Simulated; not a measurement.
# C6H6N (charge +1): harmonic frequencies at the relaxed geometry, by script

Aim: harmonic frequencies at the relaxed geometry, for C6H6N (charge +1), run from a script.

All numbers are computed with an electronic-structure code, driven from Python. Level of theory: B3LYP/def2-SVP.

## (1) Starting point

Bond lengths: N1–C2 1.461 Å, C2–C3 1.410 Å, C3–C4 1.339 Å, C4–C5 1.501 Å, C5–C6 1.502 Å, C3–C7 1.440 Å, C6–C7 1.341 Å, N1–H8 1.019 Å, C4–H9 1.079 Å, C5–H10 1.094 Å, C5–H11 1.094 Å, C6–H12 1.079 Å, C7–H13 1.079 Å. Angles (14 of 20 angles, heavy atoms first): N1–C2–C3 180.0°, C2–C3–C4 125.8°, C2–C3–C7 124.5°, C4–C3–C7 109.8°, C3–C4–C5 109.4°, C4–C5–C6 102.0°, C5–C6–C7 109.6°, C3–C7–C6 109.2°, C2–N1–H8 180.0°, C3–C4–H9 126.0°, C5–C4–H9 124.6°, C4–C5–H10 111.2°, C4–C5–H11 111.2°, C6–C5–H10 111.2°.

Input file c6h6n.xyz:

```xyz
13

N     2.31470    1.87740    1.66590
C     1.32000    1.07890    0.95280
C     0.36060    0.30750    0.26460
C     0.50250   -0.97300   -0.10200
C    -0.73950   -1.42860   -0.81050
C    -1.59130   -0.19190   -0.77620
C    -0.93040    0.79320   -0.14980
H     3.00840    2.43370    2.16300
H     1.36840   -1.59180    0.07750
H    -0.52050   -1.72930   -1.83920
H    -1.21940   -2.25400   -0.27670
H    -2.58340   -0.11780   -1.19510
H    -1.29010    1.79550    0.02590
```

## (2) Script

Input file run_freq.py:

```python
# -*- coding: utf-8 -*-
"""Vibrations of C6H6N(+)."""

import itertools

import dft as az
from ase import Atoms
from ase.data import atomic_numbers, covalent_radii
from ase.thermochemistry import IdealGasThermo
import numpy as np


def main():
    c6h6n = az.Crystal.molecule_from_extxyz("c6h6n.xyz")

    base = (
        c6h6n.calculation()
        .basis(gaussian="def2-SVP")
        .functional("b3lyp")
        .charge(1)
        .scf(lower_state_search="standard")
    )
    symbols = [site.symbol for site in c6h6n.cartesian_sites]
    start = np.array([site.position_ang for site in c6h6n.cartesian_sites], dtype=float)
    def progress(event):
        if event["event"] == "relax_step":
            row = event["data"]
            print(f"step {row['step']:3d}  E = {row['lagrangian_ev']:.6f} eV  largest force component {row['allowed_force_max_ev_ang']:.4f} eV/A")


    r = base.relax(force_tolerance=0.003).session().plan().execute(on_event=progress).report
    end = np.array(r["positions_ang"])

    # pairs closer than 1.2 times the sum of covalent radii, before or after
    radius = [covalent_radii[atomic_numbers[s]] for s in symbols]
    span = lambda where, i, j: np.linalg.norm(where[i] - where[j])
    bonded = [(i, j) for i, j in itertools.combinations(range(len(symbols)), 2) if min(span(start, i, j), span(end, i, j)) < 1.2 * (radius[i] + radius[j])]
    print("pair        before    after (A)")
    for i, j in bonded:
        print(f"{symbols[i]}{i}-{symbols[j]}{j}".ljust(10), f"{span(start, i, j):8.4f} {span(end, i, j):8.4f}")

    # same settings at the minimum
    minimum = az.Crystal.molecule()
    for symbol, place in zip(symbols, end):
        minimum = minimum.atom(symbol, place.tolist())
    vibrating = (
        minimum.calculation()
        .basis(gaussian="def2-SVP")
        .functional("b3lyp")
        .charge(1)
        .scf(lower_state_search="standard")
        .phonons(temperatures=(100, 500, 100))
    )
    vib = vibrating.run(threads=1).report["vibrations"]
    sums = vib["harmonic_sums"]
    modes = [m["omega_inv_cm"] for m in sums["modes_at_gamma"] if m["rigid_motion"] == "no"]
    for number, w in enumerate(modes, start=1):
        print(f"mode {number:2d} {w:9.1f} 1/cm {w / 8065.544 * 1000:8.2f} meV")
    print("imaginary modes:", sum(w < 0 for w in modes), " zero-point energy:", round(sums["zero_point_energy_ev"], 4), "eV")
    # rigid rotor and ideal gas, symmetry number taken as one
    gas = IdealGasThermo(vib_energies=[w / 8065.544 for w in modes if w > 0], geometry="linear" if len(modes) == 3 * len(symbols) - 5 else "nonlinear",
                         atoms=Atoms(symbols, positions=end), symmetrynumber=1, spin=0.0)
    print(f"H(298 K) - E = {gas.get_enthalpy(298.15, verbose=False):.4f} eV")
    print(f"S(298 K, 1 bar) = {96485.33 * gas.get_entropy(298.15, 1e5, verbose=False):.1f} J/(mol K) with symmetry number 1")

    # all hydrogen replaced by deuterium
    heavier = vibrating.phonons(masses={"H": 2.014102}).run(threads=1).report["vibrations"]["harmonic_sums"]
    print("deuterated (1/cm):", " ".join(f"{m['omega_inv_cm']:.0f}" for m in heavier["modes_at_gamma"] if m["rigid_motion"] == "no"))
    print("zero-point energy falls by", round(sums["zero_point_energy_ev"] - heavier["zero_point_energy_ev"], 4), "eV")


if __name__ == "__main__":
    main()
```

## (3) The calls as engine input

The package turns the script's settings into the engine's input (first run):

```yaml
crystal:
  periodic: [false, false, false]
  atoms:
    - { symbol: "N", position_ang: [2.3147, 1.8774, 1.6659] }
    - { symbol: C, position_ang: [1.32, 1.0789, 0.9528] }
    - { symbol: C, position_ang: [0.3606, 0.3075, 0.2646] }
    - { symbol: C, position_ang: [0.5025, -0.973, -0.102] }
    - { symbol: C, position_ang: [-0.7395, -1.4286, -0.8105] }
    - { symbol: C, position_ang: [-1.5913, -0.1919, -0.7762] }
    - { symbol: C, position_ang: [-0.9304, 0.7932, -0.1498] }
    - { symbol: H, position_ang: [3.0084, 2.4337, 2.163] }
    - { symbol: H, position_ang: [1.3684, -1.5918, 0.0775] }
    - { symbol: H, position_ang: [-0.5205, -1.7293, -1.8392] }
    - { symbol: H, position_ang: [-1.2194, -2.254, -0.2767] }
    - { symbol: H, position_ang: [-2.5834, -0.1178, -1.1951] }
    - { symbol: H, position_ang: [-1.2901, 1.7955, 0.0259] }
basis:
  gaussian:
    orbitals: def2-SVP
hamiltonian:
  xc: b3lyp
total_charge: 1.0
scf:
  lower_state_search: standard
relax:
  f_tol: 0.003
```

## (4) Running it

On the command line:

```console
python run_freq.py
```

Output:

```text
step   1  E = -7791.677721 eV  largest force component 11.0089 eV/A
step   2  E = -7795.016261 eV  largest force component 2.4152 eV/A
step   3  E = -7795.069073 eV  largest force component 3.6109 eV/A
step   4  E = -7795.151689 eV  largest force component 0.5936 eV/A
step   5  E = -7795.157581 eV  largest force component 0.0824 eV/A
step   6  E = -7795.157965 eV  largest force component 0.0277 eV/A
step   7  E = -7795.158042 eV  largest force component 0.0127 eV/A
step   8  E = -7795.158050 eV  largest force component 0.0045 eV/A
step   9  E = -7795.158055 eV  largest force component 0.0010 eV/A
pair        before    after (A)
N0-C1        1.4613   1.1568
N0-H7        1.0187   1.0142
C1-C2        1.4104   1.3993
C2-C3        1.3395   1.3762
C2-C6        1.4402   1.4809
C3-C4        1.5007   1.4872
C3-H8        1.0793   1.0910
C4-C5        1.5021   1.4990
C4-H9        1.0939   1.1097
C4-H10       1.0939   1.1097
C5-C6        1.3415   1.3497
C5-H11       1.0795   1.0904
C6-H12       1.0793   1.0892
mode  1     150.4 1/cm    18.65 meV
mode  2     161.4 1/cm    20.02 meV
mode  3     320.4 1/cm    39.73 meV
mode  4     414.1 1/cm    51.34 meV
mode  5     488.4 1/cm    60.56 meV
mode  6     540.4 1/cm    67.00 meV
mode  7     584.7 1/cm    72.49 meV
mode  8     631.3 1/cm    78.27 meV
mode  9     644.1 1/cm    79.85 meV
mode 10     710.9 1/cm    88.14 meV
mode 11     770.5 1/cm    95.53 meV
mode 12     816.3 1/cm   101.21 meV
mode 13     912.2 1/cm   113.10 meV
mode 14     918.2 1/cm   113.84 meV
mode 15     950.4 1/cm   117.84 meV
mode 16     973.2 1/cm   120.66 meV
mode 17     984.7 1/cm   122.08 meV
mode 18    1099.2 1/cm   136.28 meV
mode 19    1107.1 1/cm   137.26 meV
mode 20    1232.4 1/cm   152.79 meV
mode 21    1244.4 1/cm   154.28 meV
mode 22    1312.5 1/cm   162.73 meV
mode 23    1320.3 1/cm   163.70 meV
mode 24    1361.2 1/cm   168.77 meV
mode 25    1541.0 1/cm   191.05 meV
mode 26    1617.7 1/cm   200.57 meV
mode 27    2344.4 1/cm   290.66 meV
mode 28    3010.5 1/cm   373.26 meV
mode 29    3036.8 1/cm   376.52 meV
mode 30    3233.8 1/cm   400.94 meV
mode 31    3238.1 1/cm   401.47 meV
mode 32    3253.2 1/cm   403.35 meV
mode 33    3700.0 1/cm   458.74 meV
imaginary modes: 0  zero-point energy: 2.7663 eV
H(298 K) - E = 2.9629 eV
S(298 K, 1 bar) = 326.7 J/(mol K) with symmetry number 1
deuterated (1/cm): 135 148 253 314 447 470 519 523 565 592 653 717 729 730 788 815 837 872 890 972 989 1150 1233 1284 1508 1573 2196 2214 2244 2388 2402 2429 2842
zero-point energy falls by 0.5085 eV
```

It took 12 min on 1 thread of Arm Neoverse V2, shared host; peak memory 0.45 GiB.

## (5) Inputs of later runs

The engine's inputs for the other runs:

Run 2, against run 1:

```diff
@@ -4,13 +4,13 @@
-    - { symbol: "N", position_ang: [2.3147, 1.8774, 1.6659] }
-    - { symbol: C, position_ang: [1.32, 1.0789, 0.9528] }
-    - { symbol: C, position_ang: [0.3606, 0.3075, 0.2646] }
-    - { symbol: C, position_ang: [0.5025, -0.973, -0.102] }
-    - { symbol: C, position_ang: [-0.7395, -1.4286, -0.8105] }
-    - { symbol: C, position_ang: [-1.5913, -0.1919, -0.7762] }
-    - { symbol: C, position_ang: [-0.9304, 0.7932, -0.1498] }
-    - { symbol: H, position_ang: [3.0084, 2.4337, 2.163] }
-    - { symbol: H, position_ang: [1.3684, -1.5918, 0.0775] }
-    - { symbol: H, position_ang: [-0.5205, -1.7293, -1.8392] }
-    - { symbol: H, position_ang: [-1.2194, -2.254, -0.2767] }
-    - { symbol: H, position_ang: [-2.5834, -0.1178, -1.1951] }
-    - { symbol: H, position_ang: [-1.2901, 1.7955, 0.0259] }
+    - { symbol: "N", position_ang: [2.1586770599732126, 1.7163944156310658, 1.5419563164976535] }
+    - { symbol: C, position_ang: [1.3601726132988072, 1.098512621749045, 0.9773777772392863] }
+    - { symbol: C, position_ang: [0.3838276475042325, 0.36482881383988564, 0.2943048140602744] }
+    - { symbol: C, position_ang: [0.5451693976807597, -0.9509283300858974, -0.07538311545841891] }
+    - { symbol: C, position_ang: [-0.6977252517452583, -1.3744744504475617, -0.7736767378711965] }
+    - { symbol: C, position_ang: [-1.5716352441581372, -0.15671821999888344, -0.7556428636965407] }
+    - { symbol: C, position_ang: [-0.9439322500366358, 0.8627746483705978, -0.13245950778178164] }
+    - { symbol: H, position_ang: [2.8606063087431517, 2.2556745313296727, 2.036937711932063] }
+    - { symbol: H, position_ang: [1.4181043970755858, -1.580322664993213, 0.10383488757960155] }
+    - { symbol: H, position_ang: [-0.4720723604551284, -1.737740617344408, -1.7976368839580408] }
+    - { symbol: H, position_ang: [-1.155507246224914, -2.2509542608754782, -0.27011213663180283] }
+    - { symbol: H, position_ang: [-2.571040107640518, -0.11947335586407713, -1.1900733133007924] }
+    - { symbol: H, position_ang: [-1.314644964015159, 1.872226868689251, 0.040773051389695135] }
@@ -25,2 +25,5 @@
-relax:
-  f_tol: 0.003
+phonons:
+  temperatures:
+    t_min: 100.0
+    t_max: 500.0
+    t_step: 100.0
```

Run 3, against run 1:

```diff
@@ -4,13 +4,13 @@
-    - { symbol: "N", position_ang: [2.3147, 1.8774, 1.6659] }
-    - { symbol: C, position_ang: [1.32, 1.0789, 0.9528] }
-    - { symbol: C, position_ang: [0.3606, 0.3075, 0.2646] }
-    - { symbol: C, position_ang: [0.5025, -0.973, -0.102] }
-    - { symbol: C, position_ang: [-0.7395, -1.4286, -0.8105] }
-    - { symbol: C, position_ang: [-1.5913, -0.1919, -0.7762] }
-    - { symbol: C, position_ang: [-0.9304, 0.7932, -0.1498] }
-    - { symbol: H, position_ang: [3.0084, 2.4337, 2.163] }
-    - { symbol: H, position_ang: [1.3684, -1.5918, 0.0775] }
-    - { symbol: H, position_ang: [-0.5205, -1.7293, -1.8392] }
-    - { symbol: H, position_ang: [-1.2194, -2.254, -0.2767] }
-    - { symbol: H, position_ang: [-2.5834, -0.1178, -1.1951] }
-    - { symbol: H, position_ang: [-1.2901, 1.7955, 0.0259] }
+    - { symbol: "N", position_ang: [2.1586770599732126, 1.7163944156310658, 1.5419563164976535] }
+    - { symbol: C, position_ang: [1.3601726132988072, 1.098512621749045, 0.9773777772392863] }
+    - { symbol: C, position_ang: [0.3838276475042325, 0.36482881383988564, 0.2943048140602744] }
+    - { symbol: C, position_ang: [0.5451693976807597, -0.9509283300858974, -0.07538311545841891] }
+    - { symbol: C, position_ang: [-0.6977252517452583, -1.3744744504475617, -0.7736767378711965] }
+    - { symbol: C, position_ang: [-1.5716352441581372, -0.15671821999888344, -0.7556428636965407] }
+    - { symbol: C, position_ang: [-0.9439322500366358, 0.8627746483705978, -0.13245950778178164] }
+    - { symbol: H, position_ang: [2.8606063087431517, 2.2556745313296727, 2.036937711932063] }
+    - { symbol: H, position_ang: [1.4181043970755858, -1.580322664993213, 0.10383488757960155] }
+    - { symbol: H, position_ang: [-0.4720723604551284, -1.737740617344408, -1.7976368839580408] }
+    - { symbol: H, position_ang: [-1.155507246224914, -2.2509542608754782, -0.27011213663180283] }
+    - { symbol: H, position_ang: [-2.571040107640518, -0.11947335586407713, -1.1900733133007924] }
+    - { symbol: H, position_ang: [-1.314644964015159, 1.872226868689251, 0.040773051389695135] }
@@ -25,2 +25,7 @@
-relax:
-  f_tol: 0.003
+phonons:
+  temperatures:
+    t_min: 100.0
+    t_max: 500.0
+    t_step: 100.0
+  masses:
+    - { species: H, mass: 2.014102 }
```

Lines on the test bed's own set-up are left out of the output.

A comment line of the script is reworded here; the code is as run.

## (6) The runs side by side

The 3 runs, in the order started:

| run | kind of run | energy from run 1 (eV) | SCF cycles in all | CPU time (s) |
| --- | --- | --- | --- | --- |
| 1 | relaxation | 0.0000 | 88 | 60 |
| 2 | phonons | 0.0000 | 486 | 340 |
| 3 | phonons | 0.0000 | 486 | 340 |

## (7) The relaxation of run 1, step by step

Step by step:

```csv
step,E - E(step 1) (eV),largest force component (eV/Å)
1,0.0000,11.0089
2,-3.3385,2.4152
3,-3.3914,3.6109
4,-3.4740,0.5936
5,-3.4799,0.0824
6,-3.4802,0.0277
7,-3.4803,0.0127
8,-3.4803,0.0045
9,-3.4803,0.0010
```

Step 1 is the start.

Before: Bond lengths: N1–C2 1.461 Å, C2–C3 1.410 Å, C3–C4 1.339 Å, C4–C5 1.501 Å, C5–C6 1.502 Å, C3–C7 1.440 Å, C6–C7 1.341 Å, N1–H8 1.019 Å, C4–H9 1.079 Å, C5–H10 1.094 Å, C5–H11 1.094 Å, C6–H12 1.079 Å, C7–H13 1.079 Å. Angles (14 of 20 angles, heavy atoms first): N1–C2–C3 180.0°, C2–C3–C4 125.8°, C2–C3–C7 124.5°, C4–C3–C7 109.8°, C3–C4–C5 109.4°, C4–C5–C6 102.0°, C5–C6–C7 109.6°, C3–C7–C6 109.2°, C2–N1–H8 180.0°, C3–C4–H9 126.0°, C5–C4–H9 124.6°, C4–C5–H10 111.2°, C4–C5–H11 111.2°, C6–C5–H10 111.2°.

After: Bond lengths: N1–C2 1.157 Å, C2–C3 1.399 Å, C3–C4 1.376 Å, C4–C5 1.487 Å, C5–C6 1.499 Å, C3–C7 1.481 Å, C6–C7 1.350 Å, N1–H8 1.014 Å, C4–H9 1.091 Å, C5–H10 1.110 Å, C5–H11 1.110 Å, C6–H12 1.090 Å, C7–H13 1.089 Å. Angles (14 of 20 angles, heavy atoms first): N1–C2–C3 179.3°, C2–C3–C4 123.4°, C2–C3–C7 126.2°, C4–C3–C7 110.4°, C3–C4–C5 107.5°, C4–C5–C6 104.5°, C5–C6–C7 110.4°, C3–C7–C6 107.2°, C2–N1–H8 179.8°, C3–C4–H9 127.0°, C5–C4–H9 125.6°, C4–C5–H10 110.9°, C4–C5–H11 110.9°, C6–C5–H10 113.3°.

## (8) Vibrations

Frequencies (cm⁻¹; negative: imaginary): 150, 161, 320, 414, 488, 540, 585, 631, 644, 711, 771, 816, 912, 918, 950, 973, 985, 1099, 1107, 1232, 1244, 1313, 1320, 1361, 1541, 1618, 2344, 3011, 3037, 3234, 3238, 3253, 3700.

## (9) Summary of results

```
         quantity      value
    runs compared          3
highest frequency  3700 cm⁻¹
  imaginary modes          0
zero-point energy   2.766 eV
```

**Reading.** The dearest, run 2, took some 5.6 times as long as run 1. Run 1: The relaxation took 8 moves; the largest shift is 0.263 Å, of atom 8 (H). All frequencies are real, so the geometry is a minimum. The values are harmonic; measured fundamentals also hold anharmonic shifts, mostly downward for stretches. Reading the output:
- The frequencies are harmonic and unscaled, in a modest basis. The result belongs to the one conformer reached from this start, and soft torsions count as harmonic oscillators.
- b3lyp holds the VWN-RPA fit, as in Gaussian; the form of ORCA and Turbomole is b3lyp5.
- The entropy takes a symmetry number of 1; a symmetric molecule's is lower by R ln(sigma).
